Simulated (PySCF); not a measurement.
# PdF4 at other levels of theory

Aim: see what other levels and later steps give for PdF4.

Computed with PySCF 2.14.0. Level: each script names its method and basis.

4 further runs of the same task are left out: 4 that didn't finish.

**1. The system as given**

PdF4: 5 atoms, charge 0, spin multiplicity 1.

Bond lengths: Pd1–F2 1.929 Å, Pd1–F3 1.929 Å, Pd1–F4 1.877 Å, Pd1–F5 1.877 Å. Angles: F2–Pd1–F3 168.0°, F2–Pd1–F4 93.9°, F2–Pd1–F5 93.9°, F3–Pd1–F4 93.9°, F3–Pd1–F5 93.9°, F4–Pd1–F5 99.1°.

**2. The base run**

File input.py:

```python
from pyscf import gto, scf

mol = gto.M(
    atom='Pd 0 0 -0.2141; F 0 1.9187 -0.4155; F 0 -1.9187 -0.4155; F 1.4275 0 1.004; F -1.4275 0 1.004',
    basis='sbkjc',
    ecp={'Pd': 'sbkjc', 'F': 'sbkjc'},
    charge=0,
    spin=0,
    verbose=4,
)
mf = scf.RHF(mol)
mf.level_shift = 0.3
mf.kernel()
mf.dip_moment()
print('orbital energies (hartree):', mf.mo_energy[..., max(0, mol.nelec[1]-3):mol.nelec[0]+3].round(4))
```

Command:

```console
$ OMP_NUM_THREADS=1 python input.py
```

The log of the run (excerpt; [...] marks lines left out):

```text
[lines on the frontier levels of each cycle are left out]
PySCF version 2.14.0

[INPUT] verbose = 4
[INPUT] num. atoms = 5
[INPUT] num. electrons = 46
[INPUT] charge = 0
[INPUT] spin (= nelec alpha-beta = 2S) = 0
[INPUT] symmetry False subgroup None
[INPUT] Mole.unit = angstrom
[INPUT] Symbol           X                Y                Z      unit          X                Y                Z       unit  Magmom
[INPUT]  1 Pd     0.000000000000   0.000000000000  -0.214100000000 AA    0.000000000000   0.000000000000  -0.404590363269 Bohr   0.0
[INPUT]  2 F      0.000000000000   1.918700000000  -0.415500000000 AA    0.000000000000   3.625817515203  -0.785181204757 Bohr   0.0
[INPUT]  3 F      0.000000000000  -1.918700000000  -0.415500000000 AA    0.000000000000  -3.625817515203  -0.785181204757 Bohr   0.0
[INPUT]  4 F      1.427500000000   0.000000000000   1.004000000000 AA    2.697584042817   0.000000000000   1.897285029063 Bohr   0.0
[INPUT]  5 F     -1.427500000000   0.000000000000   1.004000000000 AA   -2.697584042817   0.000000000000   1.897285029063 Bohr   0.0

nuclear repulsion = 193.317973853832
number of shells = 27
number of NR pGTOs = 121
number of NR cGTOs = 63
basis = sbkjc
ecp = {'Pd': 'sbkjc', 'F': 'sbkjc'}

******** <class 'pyscf.scf.hf.RHF'> ********
method = RHF
initial guess = minao
damping factor = 0
level_shift factor = 0.3
DIIS = <class 'pyscf.scf.diis.CDIIS'>
diis_start_cycle = 1
diis_space = 8
diis_damp = 0
SCF conv_tol = 1e-09
SCF conv_tol_grad = None
SCF max_cycles = 50
direct_scf = True
direct_scf_tol = 1e-13
Set gradient conv threshold to 3.16228e-05
Initial guess from minao.
init E= -196.843408387999
cycle= 1 E= -204.003726139946  delta_E= -7.16  |g|= 6.14  |ddm|= 11.9
cycle= 2 E= -195.983229424865  delta_E= 8.02  |g|= 12.5  |ddm|= 17.6
cycle= 3 E= -212.650372516701  delta_E= -16.7  |g|=  7.1  |ddm|=    8
cycle= 4 E= -217.077813516896  delta_E= -4.43  |g|= 4.42  |ddm|= 4.73
cycle= 5 E= -219.072111363969  delta_E= -1.99  |g|= 2.88  |ddm|= 2.75
cycle= 6 E= -220.29290445007  delta_E= -1.22  |g|= 1.01  |ddm|= 1.71
cycle= 7 E= -220.690353942799  delta_E= -0.397  |g|= 0.398  |ddm|= 1.15
cycle= 8 E= -220.876641981674  delta_E= -0.186  |g|= 0.724  |ddm|= 0.819
cycle= 9 E= -220.916045003509  delta_E= -0.0394  |g|= 1.01  |ddm|= 0.572
cycle= 10 E= -220.891397193425  delta_E= 0.0246  |g|= 1.22  |ddm|= 0.353
[... 17 lines of further cycles left out ...]
cycle= 28 E= -221.283109539934  delta_E= -1.07e-05  |g|= 0.00107  |ddm|= 0.0103
cycle= 29 E= -221.283112210207  delta_E= -2.67e-06  |g|= 0.000684  |ddm|= 0.00463
cycle= 30 E= -221.283113371782  delta_E= -1.16e-06  |g|= 0.00043  |ddm|= 0.00333
cycle= 31 E= -221.283113772241  delta_E= -4e-07  |g|= 0.000269  |ddm|= 0.0017
cycle= 32 E= -221.283113967698  delta_E= -1.95e-07  |g|= 0.000192  |ddm|= 0.0012
cycle= 33 E= -221.283114092893  delta_E= -1.25e-07  |g|= 0.000126  |ddm|= 0.00095
cycle= 34 E= -221.283114134319  delta_E= -4.14e-08  |g|= 8.27e-05  |ddm|= 0.00051
cycle= 35 E= -221.283114153331  delta_E= -1.9e-08  |g|= 5.5e-05  |ddm|= 0.000429
cycle= 36 E= -221.283114157441  delta_E= -4.11e-09  |g|= 3.02e-05  |ddm|= 0.000188
cycle= 37 E= -221.2831141584  delta_E= -9.59e-10  |g|= 1.44e-05  |ddm|= 7.47e-05
Extra cycle  E= -221.283114158605  delta_E= -2.05e-10  |g|= 1.33e-05  |ddm|= 2.7e-05
converged SCF energy = -221.283114158605
Dipole moment(X, Y, Z, Debye): -0.00000,  0.00000, -2.81702
orbital energies (hartree): [-0.5982 -0.5949 -0.5735 -0.2566 -0.2533  0.0144]
```

It took 2 s on 1 thread of Arm Neoverse N1, shared host; peak memory 0.11 GiB.

In short: E(SCF) = -221.283114 Eh, μ = 2.82 D.

**3. TDA**

Edit 1 changes step after the SCF: none → tda; number of roots: none → 3.

input.py, as its differences from that of step 2:

```diff
@@ -1,2 +1,2 @@
-from pyscf import gto, scf
+from pyscf import gto, scf, tdscf
 
@@ -13,2 +13,6 @@
 mf.kernel()
+td = tdscf.TDA(mf)
+td.nstates = 3
+td.kernel()
+td.analyze(verbose=3)
 mf.dip_moment()
```

Command:

```console
$ OMP_NUM_THREADS=1 python input.py
```

The log of the run:

```text
PySCF version 2.14.0

[INPUT] verbose = 4
[INPUT] num. atoms = 5
[INPUT] num. electrons = 46
[INPUT] charge = 0
[INPUT] spin (= nelec alpha-beta = 2S) = 0
[INPUT] symmetry False subgroup None
[INPUT] Mole.unit = angstrom
[INPUT] Symbol           X                Y                Z      unit          X                Y                Z       unit  Magmom
[INPUT]  1 Pd     0.000000000000   0.000000000000  -0.214100000000 AA    0.000000000000   0.000000000000  -0.404590363269 Bohr   0.0
[INPUT]  2 F      0.000000000000   1.918700000000  -0.415500000000 AA    0.000000000000   3.625817515203  -0.785181204757 Bohr   0.0
[INPUT]  3 F      0.000000000000  -1.918700000000  -0.415500000000 AA    0.000000000000  -3.625817515203  -0.785181204757 Bohr   0.0
[INPUT]  4 F      1.427500000000   0.000000000000   1.004000000000 AA    2.697584042817   0.000000000000   1.897285029063 Bohr   0.0
[INPUT]  5 F     -1.427500000000   0.000000000000   1.004000000000 AA   -2.697584042817   0.000000000000   1.897285029063 Bohr   0.0

nuclear repulsion = 193.317973853832
number of shells = 27
number of NR pGTOs = 121
number of NR cGTOs = 63
basis = sbkjc
ecp = {'Pd': 'sbkjc', 'F': 'sbkjc'}

******** <class 'pyscf.scf.hf.RHF'> ********
method = RHF
initial guess = minao
damping factor = 0
level_shift factor = 0.3
DIIS = <class 'pyscf.scf.diis.CDIIS'>
diis_start_cycle = 1
diis_space = 8
diis_damp = 0
SCF conv_tol = 1e-09
SCF conv_tol_grad = None
SCF max_cycles = 50
direct_scf = True
direct_scf_tol = 1e-13
Set gradient conv threshold to 3.16228e-05
Initial guess from minao.
init E= -196.843408387999
  HOMO = 0.44475117351578  LUMO = 0.450707473699547  gap/eV = 0.16208
cycle= 1 E= -204.003726139946  delta_E= -7.16  |g|= 6.14  |ddm|= 11.9
  HOMO = -1.22518648026478  LUMO = -1.20505057799296  gap/eV = 0.54793
cycle= 2 E= -195.983229424865  delta_E= 8.02  |g|= 12.5  |ddm|= 17.6
  HOMO = -1.09552870436596  LUMO = -0.853939227108382  gap/eV = 6.57398
cycle= 3 E= -212.650372516701  delta_E= -16.7  |g|=  7.1  |ddm|=    8
  HOMO = -0.792073344882392  LUMO = -0.464615620047199  gap/eV = 8.91058
cycle= 4 E= -217.077813516896  delta_E= -4.43  |g|= 4.42  |ddm|= 4.73
  HOMO = -0.673701895731921  LUMO = -0.381817787298827  gap/eV = 7.94257
cycle= 5 E= -219.072111363969  delta_E= -1.99  |g|= 2.88  |ddm|= 2.75
  HOMO = -0.313546195065267  LUMO = -0.184838228858749  gap/eV = 3.50232
cycle= 6 E= -220.29290445007  delta_E= -1.22  |g|= 1.01  |ddm|= 1.71
  HOMO = -0.136586692798776  LUMO = -0.0320773918407964  gap/eV = 2.84384
cycle= 7 E= -220.690353942799  delta_E= -0.397  |g|= 0.398  |ddm|= 1.15
  HOMO = -0.238607982638908  LUMO = -0.000992650685121887  gap/eV = 6.46584
cycle= 8 E= -220.876641981674  delta_E= -0.186  |g|= 0.724  |ddm|= 0.819
  HOMO = -0.281386101744824  LUMO = 0.0333814833389638  gap/eV = 8.56526
cycle= 9 E= -220.916045003509  delta_E= -0.0394  |g|= 1.01  |ddm|= 0.572
  HOMO = -0.30252468201727  LUMO = 0.0343197802412831  gap/eV = 9.16600
cycle= 10 E= -220.891397193425  delta_E= 0.0246  |g|= 1.22  |ddm|= 0.353
  HOMO = -0.307801733391059  LUMO = 0.03974941348865  gap/eV = 9.45735
cycle= 11 E= -220.846296697557  delta_E= 0.0451  |g|= 1.37  |ddm|= 0.198
  HOMO = -0.298908693009626  LUMO = 0.0411291732616359  gap/eV = 9.25290
cycle= 12 E= -220.80016367761  delta_E= 0.0461  |g|= 1.48  |ddm|= 0.114
  HOMO = -0.346778514367073  LUMO = 0.0446119624633234  gap/eV = 10.65028
cycle= 13 E= -220.876322297456  delta_E= -0.0762  |g|= 1.33  |ddm|= 0.174
  HOMO = -0.428028972795989  LUMO = 0.0298520421874366  gap/eV = 12.45958
cycle= 14 E= -221.024816829417  delta_E= -0.148  |g|= 0.973  |ddm|= 0.315
  HOMO = -0.463859061839771  LUMO = 0.0242420699045249  gap/eV = 13.28191
cycle= 15 E= -221.115316979922  delta_E= -0.0905  |g|= 0.735  |ddm|= 0.267
  HOMO = -0.544386695690374  LUMO = 0.0226667751390375  gap/eV = 15.43031
cycle= 16 E= -221.253335685583  delta_E= -0.138  |g|= 0.118  |ddm|= 0.726
  HOMO = -0.546128063943252  LUMO = 0.0228581629976734  gap/eV = 15.48290
cycle= 17 E= -221.264737674365  delta_E= -0.0114  |g|= 0.0801  |ddm|= 0.161
  HOMO = -0.553068130904813  LUMO = 0.0300613445246292  gap/eV = 15.86776
cycle= 18 E= -221.272712006322  delta_E= -0.00797  |g|= 0.0494  |ddm|= 0.161
  HOMO = -0.563915182422442  LUMO = 0.0304703951567671  gap/eV = 16.17406
cycle= 19 E= -221.277881058498  delta_E= -0.00517  |g|= 0.0393  |ddm|= 0.166
  HOMO = -0.566754708616225  LUMO = 0.0329924104956563  gap/eV = 16.31995
cycle= 20 E= -221.280230246821  delta_E= -0.00235  |g|= 0.0248  |ddm|=  0.1
  HOMO = -0.571131162780594  LUMO = 0.0360445476698663  gap/eV = 16.52209
cycle= 21 E= -221.281636899016  delta_E= -0.00141  |g|= 0.0205  |ddm|= 0.0933
  HOMO = -0.573381508475896  LUMO = 0.0374368396905034  gap/eV = 16.62121
cycle= 22 E= -221.282410532335  delta_E= -0.000774  |g|= 0.0155  |ddm|= 0.0715
  HOMO = -0.573161804834339  LUMO = 0.0389747435512788  gap/eV = 16.65708
cycle= 23 E= -221.282739621628  delta_E= -0.000329  |g|= 0.00855  |ddm|= 0.0399
  HOMO = -0.574243747304824  LUMO = 0.0395569775418876  gap/eV = 16.70237
cycle= 24 E= -221.282920128266  delta_E= -0.000181  |g|= 0.00647  |ddm|= 0.0325
  HOMO = -0.574123945142813  LUMO = 0.040782423888535  gap/eV = 16.73245
cycle= 25 E= -221.283020165302  delta_E= -0.0001  |g|= 0.00445  |ddm|= 0.0258
  HOMO = -0.574041599986866  LUMO = 0.0420300082482781  gap/eV = 16.76416
cycle= 26 E= -221.283075488597  delta_E= -5.53e-05  |g|= 0.00274  |ddm|= 0.0211
  HOMO = -0.57377835929509  LUMO = 0.0427555239595746  gap/eV = 16.77674
cycle= 27 E= -221.283098874849  delta_E= -2.34e-05  |g|= 0.00181  |ddm|= 0.0138
  HOMO = -0.573618202707455  LUMO = 0.0434499061475133  gap/eV = 16.79128
cycle= 28 E= -221.283109539934  delta_E= -1.07e-05  |g|= 0.00107  |ddm|= 0.0103
  HOMO = -0.573614098243658  LUMO = 0.043407321690949  gap/eV = 16.79001
cycle= 29 E= -221.283112210207  delta_E= -2.67e-06  |g|= 0.000684  |ddm|= 0.00463
  HOMO = -0.573579994753969  LUMO = 0.0434782112392781  gap/eV = 16.79101
cycle= 30 E= -221.283113371782  delta_E= -1.16e-06  |g|= 0.00043  |ddm|= 0.00333
  HOMO = -0.573571575780941  LUMO = 0.0434372305634317  gap/eV = 16.78966
cycle= 31 E= -221.283113772241  delta_E= -4e-07  |g|= 0.000269  |ddm|= 0.0017
  HOMO = -0.573554374937971  LUMO = 0.0434346301399083  gap/eV = 16.78913
cycle= 32 E= -221.283113967698  delta_E= -1.95e-07  |g|= 0.000192  |ddm|= 0.0012
  HOMO = -0.573541795496083  LUMO = 0.0433786670389406  gap/eV = 16.78726
cycle= 33 E= -221.283114092893  delta_E= -1.25e-07  |g|= 0.000126  |ddm|= 0.00095
  HOMO = -0.5735435236386  LUMO = 0.0433678207509785  gap/eV = 16.78701
cycle= 34 E= -221.283114134319  delta_E= -4.14e-08  |g|= 8.27e-05  |ddm|= 0.00051
  HOMO = -0.573535276294888  LUMO = 0.0433580603734492  gap/eV = 16.78652
cycle= 35 E= -221.283114153331  delta_E= -1.9e-08  |g|= 5.5e-05  |ddm|= 0.000429
  HOMO = -0.573534151549591  LUMO = 0.0433545525598574  gap/eV = 16.78640
cycle= 36 E= -221.283114157441  delta_E= -4.11e-09  |g|= 3.02e-05  |ddm|= 0.000188
  HOMO = -0.573534334760339  LUMO = 0.0433503624879506  gap/eV = 16.78629
cycle= 37 E= -221.2831141584  delta_E= -9.59e-10  |g|= 1.44e-05  |ddm|= 7.47e-05
  HOMO = -0.573534256992223  LUMO = -0.256648531681098  gap/eV = 8.62290
Extra cycle  E= -221.283114158605  delta_E= -2.05e-10  |g|= 1.33e-05  |ddm|= 2.7e-05
converged SCF energy = -221.283114158605

******** <class 'pyscf.tdscf.rhf.TDA'> for <class 'pyscf.scf.hf.RHF'> ********
nstates = 3 singlet
deg_eia_thresh = 1.000e-03
wfnsym = None
conv_tol = 1e-05
eigh lindep = 1e-12
eigh level_shift = 0
eigh max_cycle = 100

Excitation energies (eV)
[0.30485948 0.45639597 1.99067246]

** Singlet excitation energies and oscillator strengths **
Excited State   1:      0.30486 eV   4066.93 nm  f=0.0002
Excited State   2:      0.45640 eV   2716.59 nm  f=0.0000
Excited State   3:      1.99067 eV    622.83 nm  f=0.0040
Dipole moment(X, Y, Z, Debye): -0.00000,  0.00000, -2.81702
orbital energies (hartree): [-0.5982 -0.5949 -0.5735 -0.2566 -0.2533  0.0144]
```

It took 30 s on 1 thread of Arm Neoverse N1, shared host; peak memory 0.18 GiB.

This run: E(SCF) = -221.283114 Eh (no change), μ = 2.82 D, excitations 0.30, 0.46, 1.99 eV.

Spectrum from the printed roots.

| excitation energy (eV) | relative intensity |
| --- | --- |
| 0.30 | 5 |
| 1.99 | 100 |

**4. ROHF**

Edit 2 changes SCF type: RHF → ROHF.

input.py, as its differences from that of step 2:

```diff
@@ -10,3 +10,3 @@
 )
-mf = scf.RHF(mol)
+mf = scf.ROHF(mol)
 mf.level_shift = 0.3
```

Command:

```console
$ OMP_NUM_THREADS=1 python input.py
```

The log of the run:

```text
PySCF version 2.14.0

[INPUT] verbose = 4
[INPUT] num. atoms = 5
[INPUT] num. electrons = 46
[INPUT] charge = 0
[INPUT] spin (= nelec alpha-beta = 2S) = 0
[INPUT] symmetry False subgroup None
[INPUT] Mole.unit = angstrom
[INPUT] Symbol           X                Y                Z      unit          X                Y                Z       unit  Magmom
[INPUT]  1 Pd     0.000000000000   0.000000000000  -0.214100000000 AA    0.000000000000   0.000000000000  -0.404590363269 Bohr   0.0
[INPUT]  2 F      0.000000000000   1.918700000000  -0.415500000000 AA    0.000000000000   3.625817515203  -0.785181204757 Bohr   0.0
[INPUT]  3 F      0.000000000000  -1.918700000000  -0.415500000000 AA    0.000000000000  -3.625817515203  -0.785181204757 Bohr   0.0
[INPUT]  4 F      1.427500000000   0.000000000000   1.004000000000 AA    2.697584042817   0.000000000000   1.897285029063 Bohr   0.0
[INPUT]  5 F     -1.427500000000   0.000000000000   1.004000000000 AA   -2.697584042817   0.000000000000   1.897285029063 Bohr   0.0

nuclear repulsion = 193.317973853832
number of shells = 27
number of NR pGTOs = 121
number of NR cGTOs = 63
basis = sbkjc
ecp = {'Pd': 'sbkjc', 'F': 'sbkjc'}

******** <class 'pyscf.scf.rohf.ROHF'> ********
method = ROHF
initial guess = minao
damping factor = 0
level_shift factor = 0.3
DIIS = <class 'pyscf.scf.diis.CDIIS'>
diis_start_cycle = 1
diis_space = 8
diis_damp = 0
SCF conv_tol = 1e-09
SCF conv_tol_grad = None
SCF max_cycles = 50
direct_scf = True
direct_scf_tol = 1e-13
num. doubly occ = 23  num. singly occ = 0
Set gradient conv threshold to 3.16228e-05
init E= -196.843408388
  HOMO = 0.44475117351578  LUMO = 0.450707473699547  gap/eV = 0.16208
cycle= 1 E= -204.003726139947  delta_E= -7.16  |g|= 6.14  |ddm|= 8.41
  HOMO = -1.22518648026478  LUMO = -1.20505057799297  gap/eV = 0.54793
cycle= 2 E= -195.983229424865  delta_E= 8.02  |g|= 12.5  |ddm|= 12.4
  HOMO = -1.09552870436597  LUMO = -0.853939227108401  gap/eV = 6.57398
cycle= 3 E= -212.6503725167  delta_E= -16.7  |g|=  7.1  |ddm|= 5.66
  HOMO = -0.792073344882396  LUMO = -0.4646156200472  gap/eV = 8.91058
cycle= 4 E= -217.077813516897  delta_E= -4.43  |g|= 4.42  |ddm|= 3.34
  HOMO = -0.67370189573198  LUMO = -0.381817787298856  gap/eV = 7.94257
cycle= 5 E= -219.072111363969  delta_E= -1.99  |g|= 2.88  |ddm|= 1.95
  HOMO = -0.313546195065301  LUMO = -0.18483822885876  gap/eV = 3.50232
cycle= 6 E= -220.292904450069  delta_E= -1.22  |g|= 1.01  |ddm|= 1.21
  HOMO = -0.136586692798787  LUMO = -0.0320773918408159  gap/eV = 2.84384
cycle= 7 E= -220.690353942799  delta_E= -0.397  |g|= 0.398  |ddm|= 0.814
  HOMO = -0.238607982638956  LUMO = -0.000992650685090357  gap/eV = 6.46584
cycle= 8 E= -220.876641981676  delta_E= -0.186  |g|= 0.724  |ddm|= 0.579
  HOMO = -0.281386101744863  LUMO = 0.0333814833389887  gap/eV = 8.56526
cycle= 9 E= -220.916045003509  delta_E= -0.0394  |g|= 1.01  |ddm|= 0.404
  HOMO = -0.302524682017364  LUMO = 0.0343197802413022  gap/eV = 9.16600
cycle= 10 E= -220.891397193425  delta_E= 0.0246  |g|= 1.22  |ddm|= 0.249
  HOMO = -0.307801733391246  LUMO = 0.0397494134886429  gap/eV = 9.45735
cycle= 11 E= -220.846296697556  delta_E= 0.0451  |g|= 1.37  |ddm|= 0.14
  HOMO = -0.298908693009785  LUMO = 0.041129173261532  gap/eV = 9.25290
cycle= 12 E= -220.80016367761  delta_E= 0.0461  |g|= 1.48  |ddm|= 0.0809
  HOMO = -0.346778514366842  LUMO = 0.0446119624626369  gap/eV = 10.65028
cycle= 13 E= -220.876322297454  delta_E= -0.0762  |g|= 1.33  |ddm|= 0.123
  HOMO = -0.428028972792892  LUMO = 0.0298520421888124  gap/eV = 12.45958
cycle= 14 E= -221.024816829412  delta_E= -0.148  |g|= 0.973  |ddm|= 0.223
  HOMO = -0.463859061836834  LUMO = 0.0242420699077446  gap/eV = 13.28191
cycle= 15 E= -221.115316979914  delta_E= -0.0905  |g|= 0.735  |ddm|= 0.189
  HOMO = -0.544386695691022  LUMO = 0.0226667751407348  gap/eV = 15.43031
cycle= 16 E= -221.253335685584  delta_E= -0.138  |g|= 0.118  |ddm|= 0.513
  HOMO = -0.54612806394376  LUMO = 0.0228581630013487  gap/eV = 15.48290
cycle= 17 E= -221.264737674366  delta_E= -0.0114  |g|= 0.0801  |ddm|= 0.114
  HOMO = -0.553068130904869  LUMO = 0.0300613445272804  gap/eV = 15.86776
cycle= 18 E= -221.272712006322  delta_E= -0.00797  |g|= 0.0494  |ddm|= 0.114
  HOMO = -0.563915182422915  LUMO = 0.030470395157856  gap/eV = 16.17406
cycle= 19 E= -221.277881058499  delta_E= -0.00517  |g|= 0.0393  |ddm|= 0.118
  HOMO = -0.566754708615945  LUMO = 0.0329924104965587  gap/eV = 16.31995
cycle= 20 E= -221.280230246821  delta_E= -0.00235  |g|= 0.0248  |ddm|= 0.071
  HOMO = -0.571131162780672  LUMO = 0.0360445476704854  gap/eV = 16.52209
cycle= 21 E= -221.281636899018  delta_E= -0.00141  |g|= 0.0205  |ddm|= 0.066
  HOMO = -0.573381508476023  LUMO = 0.0374368396908977  gap/eV = 16.62121
cycle= 22 E= -221.282410532335  delta_E= -0.000774  |g|= 0.0155  |ddm|= 0.0506
  HOMO = -0.573161804834195  LUMO = 0.0389747435514067  gap/eV = 16.65708
cycle= 23 E= -221.282739621628  delta_E= -0.000329  |g|= 0.00855  |ddm|= 0.0282
  HOMO = -0.574243747304415  LUMO = 0.0395569775420084  gap/eV = 16.70237
cycle= 24 E= -221.282920128266  delta_E= -0.000181  |g|= 0.00647  |ddm|= 0.023
  HOMO = -0.574123945142718  LUMO = 0.0407824238884791  gap/eV = 16.73245
cycle= 25 E= -221.283020165304  delta_E= -0.0001  |g|= 0.00445  |ddm|= 0.0182
  HOMO = -0.57404159998692  LUMO = 0.0420300082482585  gap/eV = 16.76416
cycle= 26 E= -221.283075488598  delta_E= -5.53e-05  |g|= 0.00274  |ddm|= 0.0149
  HOMO = -0.573778359295303  LUMO = 0.042755523959314  gap/eV = 16.77674
cycle= 27 E= -221.283098874848  delta_E= -2.34e-05  |g|= 0.00181  |ddm|= 0.00973
  HOMO = -0.573618202709012  LUMO = 0.0434499061406733  gap/eV = 16.79128
cycle= 28 E= -221.283109539934  delta_E= -1.07e-05  |g|= 0.00107  |ddm|= 0.00726
  HOMO = -0.573614098243143  LUMO = 0.0434073216935807  gap/eV = 16.79001
cycle= 29 E= -221.283112210207  delta_E= -2.67e-06  |g|= 0.000684  |ddm|= 0.00328
  HOMO = -0.573579994758189  LUMO = 0.0434782112315957  gap/eV = 16.79101
cycle= 30 E= -221.283113371782  delta_E= -1.16e-06  |g|= 0.00043  |ddm|= 0.00235
  HOMO = -0.573571575779872  LUMO = 0.0434372305723532  gap/eV = 16.78966
cycle= 31 E= -221.283113772241  delta_E= -4e-07  |g|= 0.000269  |ddm|= 0.0012
  HOMO = -0.573554374936728  LUMO = 0.0434346301462577  gap/eV = 16.78913
cycle= 32 E= -221.283113967697  delta_E= -1.95e-07  |g|= 0.000192  |ddm|= 0.000846
  HOMO = -0.573541795513928  LUMO = 0.0433786670836485  gap/eV = 16.78726
cycle= 33 E= -221.283114092893  delta_E= -1.25e-07  |g|= 0.000126  |ddm|= 0.000671
  HOMO = -0.573543523575173  LUMO = 0.0433678213177019  gap/eV = 16.78701
cycle= 34 E= -221.283114134317  delta_E= -4.14e-08  |g|= 8.27e-05  |ddm|= 0.000361
  HOMO = -0.573535276973153  LUMO = 0.0433580589048204  gap/eV = 16.78652
cycle= 35 E= -221.283114153331  delta_E= -1.9e-08  |g|= 5.5e-05  |ddm|= 0.000303
  HOMO = -0.573534152553135  LUMO = 0.0433545538346611  gap/eV = 16.78640
cycle= 36 E= -221.283114157442  delta_E= -4.11e-09  |g|= 3.02e-05  |ddm|= 0.000133
  HOMO = -0.573534334375036  LUMO = 0.0433503601397554  gap/eV = 16.78629
cycle= 37 E= -221.283114158399  delta_E= -9.58e-10  |g|= 1.44e-05  |ddm|= 5.28e-05
  HOMO = -0.573534256782577  LUMO = -0.25664853248445  gap/eV = 8.62290
Extra cycle  E= -221.283114158606  delta_E= -2.06e-10  |g|= 1.33e-05  |ddm|= 1.91e-05
converged SCF energy = -221.283114158606
Dipole moment(X, Y, Z, Debye):  0.00000, -0.00000, -2.81702
orbital energies (hartree): [-0.5982 -0.5949 -0.5735 -0.2566 -0.2533  0.0144]
```

Run time: 2.4 s. Hardware: 1 thread of Arm Neoverse N1, shared host.

Result: E(SCF) = -221.283114 Eh (no change), μ = 2.82 D.

(Continued in part 2 of 2.)
